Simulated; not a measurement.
# MoS2 (2H monolayer type, one sheet): Wannier functions and tight-binding models

Where do the localised orbitals of MoS2 (2H monolayer type, one sheet) sit, how far are they spread, and how do the settings change that? Plan: PBE, anion s p, 6×6×1; PBE, anion s p, 12×12×1; PBE, anion p, 6×6×1; PBE, metal d and anion p, 6×6×1; PBE, metal d and anion p, disentangled, 6×6×1; PBE, metal d, 6×6×1; r2SCAN, anion s p, 6×6×1; r2SCAN, anion p, 6×6×1; PBE with spin-orbit coupling, anion s p, 6×6×1; PBE with spin-orbit coupling, metal d and anion p, 6×6×1 (level, trial orbitals, Wannier mesh).

Method: plane waves, PAW.

4 further runs of the same task are left out: 4 that didn't finish.

## Step 1: The system as given

Symmetry: P-6m2, No. 187, hexagonal system. The conventional cell has a = 3.184 Å, b = 3.184 Å, c = 30.573 Å, α = 90.00°, β = 90.00°, γ = 120.00°. Mo (site symmetry -6m2) has 6 S at 2.41 Å as nearest neighbours. Around S (site symmetry 3m) lie 3 Mo at 2.41 Å.

Coordinates:

```cif
data_structure
_symmetry_space_group_name_H-M 'P 1'
_symmetry_Int_Tables_number 1
_cell_length_a 3.1839
_cell_length_b 3.1839
_cell_length_c 30.5725
_cell_angle_alpha 90.000
_cell_angle_beta 90.000
_cell_angle_gamma 120.000
_cell_volume 268.40
loop_
_atom_site_label
_atom_site_type_symbol
_atom_site_fract_x
_atom_site_fract_y
_atom_site_fract_z
_atom_site_occupancy
Mo1 Mo 0.33333 0.66667 0.29438 1
S1 S 0.66667 0.33333 0.34516 1
S2 S 0.66667 0.33333 0.24360 1
```

Cell and atoms come from an earlier r2SCAN relaxation. No spin polarisation is used; should the compound be magnetic, its bands and low-energy spectrum would differ. The cell holds one sheet and vacuum, and is periodic in the plane alone; ε, where given, is a mean over the whole height of the cell, so ε₂ and ε₁ − 1 scale inversely with that height and aren't the sheet's own values.

## Step 2: PBE, anion s p, 6×6×1

input.yaml

```yaml
crystal:
  lattice:
    - [3.1838783761, 0.0, 0.0]
    - [-1.5919391881, 2.7573195563, 0.0]
    - [0.0, 0.0, 30.5725179208]
  atoms:
    - { symbol: Mo, position: [0.3333333333, 0.6666666667, 0.2943820337] }
    - { symbol: S, position: [0.6666666667, 0.3333333333, 0.3451609945] }
    - { symbol: S, position: [0.6666666667, 0.3333333333, 0.2436030729] }
  periodic: [true, true, false]
kpoints:
  mp_grid: { grid: [9, 9, 1] }
  band_path:
    path:
      - [0, 0, 0]
      - [0.5, 0, 0]
      - [0.3333333333333, 0.3333333333333, 0]
      - [0, 0, 0]
    npoints: 10
hamiltonian:
  xc: pbe
scf:
  occupations: { method: fixed }
  n_extra_bands: 6
output:
  forces: false
  stress: false
  eigenvalues: true
  wannier:
    kmesh: [6, 6, 1]
    projections: [{ species: S, l: s, shell: 3 }, { species: S, l: p, shell: 3 }]
    minimise: true
    write_hr: true
    conv_tol: 1.0e-08
    max_iter: 3000
```

Command:

```console
dft run input.yaml --threads 4 --pin off --max-ram 5529MiB --backend cpu --events-out ev --progress --plain --runs-dir out
```

Log:

```text
Warning: RAYON_NUM_THREADS=4 ignored (pool sized by the plan → 4); use --threads N
scf.n_extra_bands = 6 over 13 filled bands (N_el = 26.0): the run solves 19 bands
Engine: dft, aarch64-unknown-linux-gnu
Pseudopotentials: kind: paw
Pseudopotential: Mo, paw, valence charge 14, recommended cutoff 420 eV (normal), Mo.paw
Pseudopotential: S, paw, valence charge 6, recommended cutoff 420 eV (normal), S.paw
Functional definition: PBE
  parameter kappa = 0.804
  parameter beta = 0.06672455060314922
  exchange = pbe_x(kappa = kappa, mu = beta*pi^2/3)
  correlation = pbe_c(beta = beta)
Crystal: 3 atoms, lattice volume = 268.395 Å³
Basis set: ecut = 420 eV, 5275 PW (Γ)
Bands: 19, of which v1, the nominal top of the filled ones, is band 13 counted from 1 (12 counted from 0)
Symmetry: 12 space group operations
Space group: P-6m2 (ITA 187), of the structure as read, at distance tolerance 6.5e-5 Å
k-points: 12 of 81 (time reversal used)
Non-local potential: Mo, projectors of the file, l = 0: 3, l = 1: 2, l = 2: 2, l = 3: 1
Non-local potential: S, projectors of the file, l = 0: 2, l = 1: 2, l = 2: 2
PAW form: soft (Blöchl's): semilocal exchange-correlation on the pseudo side does not see the compensation charge
PAW one-centre angular grid: Mo, 590 points (default); XC on 64 Gauss nodes
PAW one-centre angular grid: S, 110 points (default); XC on 64 Gauss nodes
Initial density: superposition of atomic densities (neutral atoms: chi_scale 0, normalization atom), corrected by the library's trained network
Initial wavefunctions: pseudopotential atomic-orbital guess
Functional: x = pbe(κ = 0.804, μ = 0.2195149727645171), c = pbe(β = 0.06672455060314922)
SCF iter   1: F=—  HF=-6762.804308 eV  |F-HF|=—  |Δ(HF+E_count)|=         —  Δρ=2.42e-3  dr2=5.31e-3  ethr=1.77e-3  ⟨swp⟩=8.0  Hψ=1484  notcnv=0  defer=47
preconditioner: auto → none  [insulator: Δε(μ)=1.585 eV  Ē_g=9.501 eV  n_scr=16 (ndim 8)  ℏωp=9.6 eV  f_vac=0.770  ε∞_Penn≈2.0]
SCF iter   2: F=—  HF=-6762.812184 eV  |F-HF|=—  |Δ(HF+E_count)|=   7.88e-3  Δρ=1.61e-3  dr2=9.12e-3  ethr=2.04e-5  ⟨swp⟩=4.8  Hψ=739  notcnv=0  defer=48
SCF iter   3: F=—  HF=-6762.813563 eV  |F-HF|=—  |Δ(HF+E_count)|=   1.38e-3  Δρ=1.31e-3  dr2=8.38e-3  ethr=2.04e-5  ⟨swp⟩=4.6  Hψ=454  notcnv=0  defer=48
SCF iter   4: F=—  HF=-6762.813304 eV  |F-HF|=—  |Δ(HF+E_count)|=   2.59e-4  Δρ=6.54e-4  dr2=5.10e-4  ethr=2.04e-5  ⟨swp⟩=2.9  Hψ=313  notcnv=0  defer=48
SCF iter   5: F=—  HF=-6762.813978 eV  |F-HF|=—  |Δ(HF+E_count)|=   6.74e-4  Δρ=8.10e-5  dr2=5.02e-6  ethr=1.96e-6  ⟨swp⟩=3.4  Hψ=454  notcnv=0  defer=48
SCF iter   6: F=—  HF=-6762.813990 eV  |F-HF|=—  |Δ(HF+E_count)|=   1.22e-5  Δρ=1.59e-5  dr2=2.37e-7  ethr=1.93e-8  ⟨swp⟩=3.2  Hψ=484  notcnv=0  defer=47
SCF iter   7: F=-6762.813990 eV  HF=-6762.813990 eV  |F-HF|=5.74e-9  |Δ(HF+E_count)|=   5.76e-7  Δρ=4.18e-6  dr2=4.26e-8  ethr=3.85e-10  ⟨swp⟩=20.8  Hψ=2029  notcnv=0
SCF 1 converged in 7 iterations: F = -6762.813990 eV  dr2 = 4.26e-8
NSCF: frozen V_eff on 31 k-points
NSCF: frozen V_eff on 10 k-points
the Wannier pass solved 10 of the 36 points of its mesh, and has the states at the others by symmetry: states obtained by the crystal's operations at points that were solved too leave a residual of 3.24e-13 eV (read by the count's bands and the next), within 8.33e-6 eV
NSCF: frozen V_eff on 10 k-points
the Wannier pass solved 10 of the 36 points of its mesh, and has the states at the others by symmetry: states obtained by the crystal's operations at points that were solved too leave a residual of 5.09e-13 eV (read by the count's bands and the next), within 8.33e-6 eV
SCF converged after 7 iterations
Free energy (F): -6762.813990 eV
Harris-Foulkes:  -6762.813990 eV  (|F-HF|=5.74e-9)
Internal energy: -6762.813990 eV  (E = F + TS)
E sigma→0 (E₀):  -6762.813990 eV
Fermi energy:    -5.913445 eV
--- Per-component energies (eV) ---
  E_band       = -576.616934
  E_kinetic    = 655.524849
  E_local      = -45142.136187  (includes V_loc(G=0)·N_el)
  E_nonlocal   = 199.108084
  E_hartree    = 22134.431316
  E_xc         = -378.251286
  E_vxc        = -404.632958  (∫ρ·V_xc dr)
  E_paw        = -4401.517960  (= ΣΔE_a)
  E_vpaw       = -153.324077  (= ΣTr[D̂ρ^β])
  E_aug_tail   = 0.000042  (compensation charges beyond the density's cutoff)
  E_ewald      = 20170.027152
  E_smearing   = -0.000000  (= −TS)
  E_closure    = -0.000000  (closes the sum)
  Σ components = -6762.813990   (vs F -6762.813990, Δ=0.00e0)
--- Band table (eV; the first three rows and the last of 12) ---
  k-point 0: bands = ["-66.8164", "-40.9550", "-40.7515", "-40.7515", "-20.0621", "-18.7208", "-11.5720", "-8.6159", "-8.6159", "-7.6880", "-7.4962", "-7.4962", "-5.9134", "-3.1869", "-3.1869", "-2.9132", "-2.9132", "-0.5215", "-0.3635"]
  k-point 1: bands = ["-66.8120", "-40.9462", "-40.7961", "-40.7616", "-19.8818", "-18.6488", "-11.3720", "-8.9959", "-8.4321", "-8.4274", "-7.7712", "-7.0381", "-6.0224", "-3.3714", "-3.3448", "-3.1114", "-2.8807", "-0.2154", "-0.1240"]
  k-point 2: bands = ["-66.8010", "-40.9240", "-40.9077", "-40.7872", "-19.3929", "-18.4544", "-10.9927", "-9.6775", "-9.3090", "-8.3321", "-7.9340", "-7.1463", "-6.5029", "-3.7410", "-3.4956", "-3.1835", "-2.2881", "0.4538", "0.5615"]
  k-point 11: bands = ["-66.7743", "-41.0323", "-40.9882", "-40.8702", "-17.9360", "-17.8430", "-11.3748", "-10.5386", "-10.0260", "-9.5127", "-8.8091", "-8.0699", "-5.9794", "-4.3186", "-2.8426", "-2.3866", "-1.0680", "1.2588", "1.6675"]
Wannier search: line search 1 of at most 3000: gauge-dependent spread (as the search counts it) 3.8586201 Å², largest recent change 6.5e-1 Å² and fall left 3.4e-2 Å² against conv_tol 1.0e-8 Å², 0 stops escaped
```

Run time: 7.3 s. Hardware: 4 threads of Arm Neoverse V1, shared host; peak memory 0.48 GiB.

wannier.win names the bands that the functions span: 5-6, combinations of 7-17 (counted from 1; 13 are filled). Combinations are drawn from entangled bands, so such a model needn't follow any one band.

The head of wannier.spreads.toml:

```toml
omega_i_ang2 = 11.693117620217379
omega_d_ang2 = 0.04265063947684756
omega_od_ang2 = 2.478719855095289
omega_total_ang2 = 14.214488114789516
least_projectability = 0.6278487374826872
b_vectors_match_mmn = true
n_iter = 45
converged = true
rejected_fitted_steps = 1
```

The functions (centres in Å, on-site energies from the top of the filled bands):

| n | x | y | z | spread (Å²) | on-site (eV) | nearest atoms | distance (Å) |
| --- | --- | --- | --- | --- | --- | --- | --- |
| 1 | 1.592 | 0.919 | 10.870 | 1.732 | -5.669 | S2 | 0.32 |
| 2 | 1.592 | 0.919 | 7.130 | 1.732 | -5.669 | S3 | 0.32 |
| 3 | 1.808 | 1.331 | 10.153 | 1.792 | -5.313 | S2 | 0.61 |
| 4 | 1.127 | 0.901 | 10.153 | 1.792 | -5.313 | S2 | 0.61 |
| 5 | 1.840 | 0.526 | 10.153 | 1.792 | -5.313 | S2 | 0.61 |
| 6 | 1.808 | 1.331 | 7.847 | 1.792 | -5.313 | S3 | 0.61 |
| 7 | 1.127 | 0.901 | 7.847 | 1.792 | -5.313 | S3 | 0.61 |
| 8 | 1.840 | 0.526 | 7.847 | 1.792 | -5.313 | S3 | 0.61 |

The largest hoppings ⟨m, 0|H|n, R⟩, one of each Hermitian pair (signs follow the phases of the functions):

| m | n | R | distance (Å) | t (eV) |
| --- | --- | --- | --- | --- |
| 1 | 4 | 0 0 0 | 0.85 | 2.379 |
| 2 | 7 | 0 0 0 | 0.85 | 2.379 |
| 1 | 3 | 0 0 0 | 0.85 | 2.379 |
| 1 | 5 | 0 0 0 | 0.85 | 2.379 |
| 2 | 6 | 0 0 0 | 0.85 | -2.379 |
| 2 | 8 | 0 0 0 | 0.85 | 2.379 |
| 6 | 7 | 0 0 0 | 0.81 | 2.314 |
| 7 | 8 | 0 0 0 | 0.81 | -2.314 |
| 3 | 4 | 0 0 0 | 0.81 | -2.314 |
| 4 | 5 | 0 0 0 | 0.81 | -2.314 |
| 6 | 8 | 0 0 0 | 0.81 | 2.314 |
| 3 | 5 | 0 0 0 | 0.81 | -2.314 |
| 1 | 2 | 0 0 0 | 3.74 | -0.561 |
| 5 | 5 | 0 1 0 | 3.18 | 0.534 |

Interpolated bands at the corners of the path, eV from the top of the filled bands:

| point | e1 | e2 | e3 | e4 | e5 | e6 | e7 | e8 |
| --- | --- | --- | --- | --- | --- | --- | --- | --- |
| Γ | -14.15 | -12.81 | -5.66 | -1.77 | 0.19 | 0.19 | 0.72 | 0.72 |
| M | -12.29 | -12.09 | -5.81 | -4.77 | -4.11 | -2.34 | -1.84 | -1.04 |
| K | -12.02 | -11.93 | -5.28 | -4.62 | -4.11 | -3.55 | -2.90 | -2.04 |
| Γ | -14.15 | -12.81 | -5.66 | -1.77 | 0.19 | 0.19 | 0.72 | 0.72 |

Along the path each interpolated band stays within 0.02, 0.01, 0.28, 0.25, 0.37, 0.67, 0.72, 0.72 eV of the nearest computed level, from the lowest band up.

## Step 3: PBE, anion s p, 12×12×1

Changes to input.yaml since step 2:

```diff
@@ -29,3 +29,3 @@
   wannier:
-    kmesh: [6, 6, 1]
+    kmesh: [12, 12, 1]
     projections: [{ species: S, l: s, shell: 3 }, { species: S, l: p, shell: 3 }]
```

Command:

```console
dft run input.yaml --threads 4 --pin off --max-ram 5529MiB --backend cpu --events-out ev --progress --plain --runs-dir out
```

Log, shortened:

```text
Warning: RAYON_NUM_THREADS=4 ignored (pool sized by the plan → 4); use --threads N
scf.n_extra_bands = 6 over 13 filled bands (N_el = 26.0): the run solves 19 bands
[...]
[... 4 set-up lines as earlier in the session ...]
[...]
Crystal: 3 atoms, lattice volume = 268.395 Å³
[...]
E sigma→0 (E₀):  -6762.813990 eV
Fermi energy:    -5.913445 eV
[...]
--- Band table (eV; the first three rows and the last of 12) ---
  k-point 0: bands = ["-66.8164", "-40.9550", "-40.7515", "-40.7515", "-20.0621", "-18.7208", "-11.5720", "-8.6159", "-8.6159", "-7.6880", "-7.4962", "-7.4962", "-5.9134", "-3.1869", "-3.1869", "-2.9132", "-2.9132", "-0.5215", "-0.3635"]
[...]
Wannier search: line search 1 of at most 3000: gauge-dependent spread (as the search counts it) 4.1875651 Å², largest recent change 8.1e-1 Å² and fall left 1.6e-2 Å² against conv_tol 1.0e-8 Å², 0 stops escaped
```

Run time: 11 s. Hardware: 4 threads of Arm Neoverse V1, shared host; peak memory 0.61 GiB.

wannier.win names the bands that the functions span: 5-6, combinations of 7-17 (counted from 1; 13 are filled). Combinations are drawn from entangled bands, so such a model needn't follow any one band.

The head of wannier.spreads.toml:

```toml
omega_i_ang2 = 13.883230493330757
omega_d_ang2 = 0.05439507305365276
omega_od_ang2 = 2.6543789467430927
omega_total_ang2 = 16.592004513127502
least_projectability = 0.5801019509399777
b_vectors_match_mmn = true
n_iter = 57
converged = true
rejected_fitted_steps = 1
```

The functions (centres in Å, on-site energies from the top of the filled bands):

| n | x | y | z | spread (Å²) | on-site (eV) | nearest atoms | distance (Å) |
| --- | --- | --- | --- | --- | --- | --- | --- |
| 1 | 1.592 | 0.919 | 10.866 | 1.848 | -5.548 | S2 | 0.31 |
| 2 | 1.592 | 0.919 | 7.134 | 1.848 | -5.548 | S3 | 0.31 |
| 3 | 1.764 | 1.342 | 10.151 | 2.149 | -5.365 | S2 | 0.61 |
| 4 | 1.139 | 0.857 | 10.151 | 2.149 | -5.365 | S2 | 0.61 |
| 5 | 1.872 | 0.559 | 10.151 | 2.149 | -5.365 | S2 | 0.61 |
| 6 | 1.764 | 1.342 | 7.849 | 2.149 | -5.365 | S3 | 0.61 |
| 7 | 1.139 | 0.857 | 7.849 | 2.149 | -5.365 | S3 | 0.61 |
| 8 | 1.872 | 0.559 | 7.849 | 2.149 | -5.365 | S3 | 0.61 |

Along the path each interpolated band stays within 0.00, 0.00, 0.28, 0.27, 0.47, 0.62, 0.72, 0.72 eV of the nearest computed level, from the lowest band up.

## Step 4: PBE, anion p, 6×6×1

Changes to input.yaml since step 3:

```diff
@@ -29,4 +29,4 @@
   wannier:
-    kmesh: [12, 12, 1]
-    projections: [{ species: S, l: s, shell: 3 }, { species: S, l: p, shell: 3 }]
+    kmesh: [6, 6, 1]
+    projections: [{ species: S, l: p, shell: 3 }]
     minimise: true
```

Command:

```console
dft run input.yaml --threads 4 --pin off --max-ram 5529MiB --backend cpu --events-out ev --progress --plain --runs-dir out
```

Log:

```text
Warning: RAYON_NUM_THREADS=4 ignored (pool sized by the plan → 4); use --threads N
scf.n_extra_bands = 6 over 13 filled bands (N_el = 26.0): the run solves 19 bands
[... 9 set-up lines as earlier in the session ...]
Crystal: 3 atoms, lattice volume = 268.395 Å³
Basis set: ecut = 420 eV, 5275 PW (Γ)
Bands: 19, of which v1, the nominal top of the filled ones, is band 13 counted from 1 (12 counted from 0)
[... 2 set-up lines as earlier in the session ...]
k-points: 12 of 81 (time reversal used)
[... 8 set-up lines as earlier in the session ...]
SCF iter   1: F=—  HF=-6762.804308 eV  |F-HF|=—  |Δ(HF+E_count)|=         —  Δρ=2.42e-3  dr2=5.31e-3  ethr=1.77e-3  ⟨swp⟩=8.0  Hψ=1484  notcnv=0  defer=47
preconditioner: auto → none  [insulator: Δε(μ)=1.585 eV  Ē_g=9.501 eV  n_scr=16 (ndim 8)  ℏωp=9.6 eV  f_vac=0.770  ε∞_Penn≈2.0]
SCF iter   2: F=—  HF=-6762.812184 eV  |F-HF|=—  |Δ(HF+E_count)|=   7.88e-3  Δρ=1.61e-3  dr2=9.12e-3  ethr=2.04e-5  ⟨swp⟩=4.8  Hψ=739  notcnv=0  defer=48
SCF iter   3: F=—  HF=-6762.813563 eV  |F-HF|=—  |Δ(HF+E_count)|=   1.38e-3  Δρ=1.31e-3  dr2=8.38e-3  ethr=2.04e-5  ⟨swp⟩=4.6  Hψ=454  notcnv=0  defer=48
SCF iter   4: F=—  HF=-6762.813304 eV  |F-HF|=—  |Δ(HF+E_count)|=   2.59e-4  Δρ=6.54e-4  dr2=5.10e-4  ethr=2.04e-5  ⟨swp⟩=2.9  Hψ=313  notcnv=0  defer=48
SCF iter   5: F=—  HF=-6762.813978 eV  |F-HF|=—  |Δ(HF+E_count)|=   6.74e-4  Δρ=8.10e-5  dr2=5.02e-6  ethr=1.96e-6  ⟨swp⟩=3.4  Hψ=454  notcnv=0  defer=48
SCF iter   6: F=—  HF=-6762.813990 eV  |F-HF|=—  |Δ(HF+E_count)|=   1.22e-5  Δρ=1.59e-5  dr2=2.37e-7  ethr=1.93e-8  ⟨swp⟩=3.2  Hψ=484  notcnv=0  defer=47
SCF iter   7: F=-6762.813990 eV  HF=-6762.813990 eV  |F-HF|=5.74e-9  |Δ(HF+E_count)|=   5.76e-7  Δρ=4.18e-6  dr2=4.26e-8  ethr=3.85e-10  ⟨swp⟩=20.8  Hψ=2029  notcnv=0
SCF 1 converged in 7 iterations: F = -6762.813990 eV  dr2 = 4.26e-8
NSCF: frozen V_eff on 31 k-points
NSCF: frozen V_eff on 10 k-points
the Wannier pass solved 10 of the 36 points of its mesh, and has the states at the others by symmetry: states obtained by the crystal's operations at points that were solved too leave a residual of 3.24e-13 eV (read by the count's bands and the next), within 8.33e-6 eV
NSCF: frozen V_eff on 10 k-points
the Wannier pass solved 10 of the 36 points of its mesh, and has the states at the others by symmetry: states obtained by the crystal's operations at points that were solved too leave a residual of 4.54e-13 eV (read by the count's bands and the next), within 8.33e-6 eV
SCF converged after 7 iterations
Free energy (F): -6762.813990 eV
Harris-Foulkes:  -6762.813990 eV  (|F-HF|=5.74e-9)
Internal energy: -6762.813990 eV  (E = F + TS)
E sigma→0 (E₀):  -6762.813990 eV
Fermi energy:    -5.913445 eV
--- Per-component energies (eV) ---
  E_band       = -576.616934
  E_kinetic    = 655.524849
  E_local      = -45142.136187  (includes V_loc(G=0)·N_el)
  E_nonlocal   = 199.108084
  E_hartree    = 22134.431316
  E_xc         = -378.251286
  E_vxc        = -404.632958  (∫ρ·V_xc dr)
  E_paw        = -4401.517960  (= ΣΔE_a)
  E_vpaw       = -153.324077  (= ΣTr[D̂ρ^β])
  E_aug_tail   = 0.000042  (compensation charges beyond the density's cutoff)
  E_ewald      = 20170.027152
  E_smearing   = -0.000000  (= −TS)
  E_closure    = -0.000000  (closes the sum)
  Σ components = -6762.813990   (vs F -6762.813990, Δ=0.00e0)
--- Band table (eV; the first three rows and the last of 12) ---
  k-point 0: bands = ["-66.8164", "-40.9550", "-40.7515", "-40.7515", "-20.0621", "-18.7208", "-11.5720", "-8.6159", "-8.6159", "-7.6880", "-7.4962", "-7.4962", "-5.9134", "-3.1869", "-3.1869", "-2.9132", "-2.9132", "-0.5215", "-0.3635"]
  k-point 1: bands = ["-66.8120", "-40.9462", "-40.7961", "-40.7616", "-19.8818", "-18.6488", "-11.3720", "-8.9959", "-8.4321", "-8.4274", "-7.7712", "-7.0381", "-6.0224", "-3.3714", "-3.3448", "-3.1114", "-2.8807", "-0.2154", "-0.1240"]
  k-point 2: bands = ["-66.8010", "-40.9240", "-40.9077", "-40.7872", "-19.3929", "-18.4544", "-10.9927", "-9.6775", "-9.3090", "-8.3321", "-7.9340", "-7.1463", "-6.5029", "-3.7410", "-3.4956", "-3.1835", "-2.2881", "0.4538", "0.5615"]
  k-point 11: bands = ["-66.7743", "-41.0323", "-40.9882", "-40.8702", "-17.9360", "-17.8430", "-11.3748", "-10.5386", "-10.0260", "-9.5127", "-8.8091", "-8.0699", "-5.9794", "-4.3186", "-2.8426", "-2.3866", "-1.0680", "1.2588", "1.6675"]
Wannier search: line search 1 of at most 3000: gauge-dependent spread (as the search counts it) 0.6694738 Å², largest recent change 7.9e-2 Å² and fall left 7.7e-5 Å² against conv_tol 1.0e-8 Å², 0 stops escaped
WARN: <dir> 50 periodic images of 50 elements of H(R) lie 4.88e-4 to 1.95e-3 Å beyond their element's nearest image, near the 9.77e-4 Å window within which an element is shared among its images; whether they share it moves the interpolated H(k) by 2.7e-2 eV (Frobenius norm, root mean square over the Brillouin zone); at the model's own mesh points H(k) does not change
```

Wall time 6.2 s (4 threads of Arm Neoverse V1, shared host); peak memory 0.48 GiB.

wannier.win names the bands that the functions span: combinations of 7-17 (counted from 1; 13 are filled). Combinations are drawn from entangled bands, so such a model needn't follow any one band.

The head of wannier.spreads.toml:

```toml
omega_i_ang2 = 13.4179207148444
omega_d_ang2 = 0.05381584764632052
omega_od_ang2 = 0.6152141149142925
omega_total_ang2 = 14.086950677405012
least_projectability = 0.5796134922752624
b_vectors_match_mmn = true
n_iter = 57
converged = true
rejected_fitted_steps = 1
```

The functions (centres in Å, on-site energies from the top of the filled bands):

| n | x | y | z | spread (Å²) | on-site (eV) | nearest atoms | distance (Å) |
| --- | --- | --- | --- | --- | --- | --- | --- |
| 1 | 1.591 | 0.919 | 10.364 | 2.424 | -3.141 | S2 | 0.19 |
| 2 | 1.591 | 0.921 | 10.298 | 2.310 | -2.963 | S2 | 0.25 |
| 3 | 1.594 | 0.918 | 10.298 | 2.309 | -2.967 | S2 | 0.25 |
| 4 | 1.593 | 0.919 | 7.636 | 2.424 | -3.141 | S3 | 0.19 |
| 5 | 1.593 | 0.921 | 7.702 | 2.310 | -2.964 | S3 | 0.25 |
| 6 | 1.590 | 0.917 | 7.702 | 2.309 | -2.966 | S3 | 0.25 |

The largest hoppings ⟨m, 0|H|n, R⟩, one of each Hermitian pair (signs follow the phases of the functions):

| m | n | R | distance (Å) | t (eV) |
| --- | --- | --- | --- | --- |
| 1 | 4 | 0 0 0 | 2.73 | 1.135 |
| 3 | 3 | 1 1 0 | 3.18 | 0.813 |
| 6 | 6 | 0 1 0 | 3.18 | 0.791 |
| 5 | 5 | 1 0 0 | 3.18 | 0.738 |
| 2 | 2 | 1 0 0 | 3.18 | 0.690 |
| 2 | 2 | 0 1 0 | 3.18 | 0.542 |
| 6 | 5 | 1 1 0 | 3.19 | 0.509 |
| 3 | 2 | 0 1 0 | 3.19 | -0.492 |

Interpolated bands at the corners of the path, eV from the top of the filled bands:

| point | e1 | e2 | e3 | e4 | e5 | e6 |
| --- | --- | --- | --- | --- | --- | --- |
| Γ | -5.66 | -1.77 | 0.19 | 0.19 | 0.72 | 0.72 |
| M | -5.81 | -4.76 | -4.11 | -2.34 | -1.83 | -1.04 |
| K | -5.28 | -4.62 | -4.11 | -3.51 | -2.90 | -2.02 |
| Γ | -5.66 | -1.77 | 0.19 | 0.19 | 0.72 | 0.72 |

Along the path each interpolated band stays within 0.25, 0.25, 0.40, 0.65, 0.72, 0.72 eV of the nearest computed level, from the lowest band up.

[end of part 1 of 4]
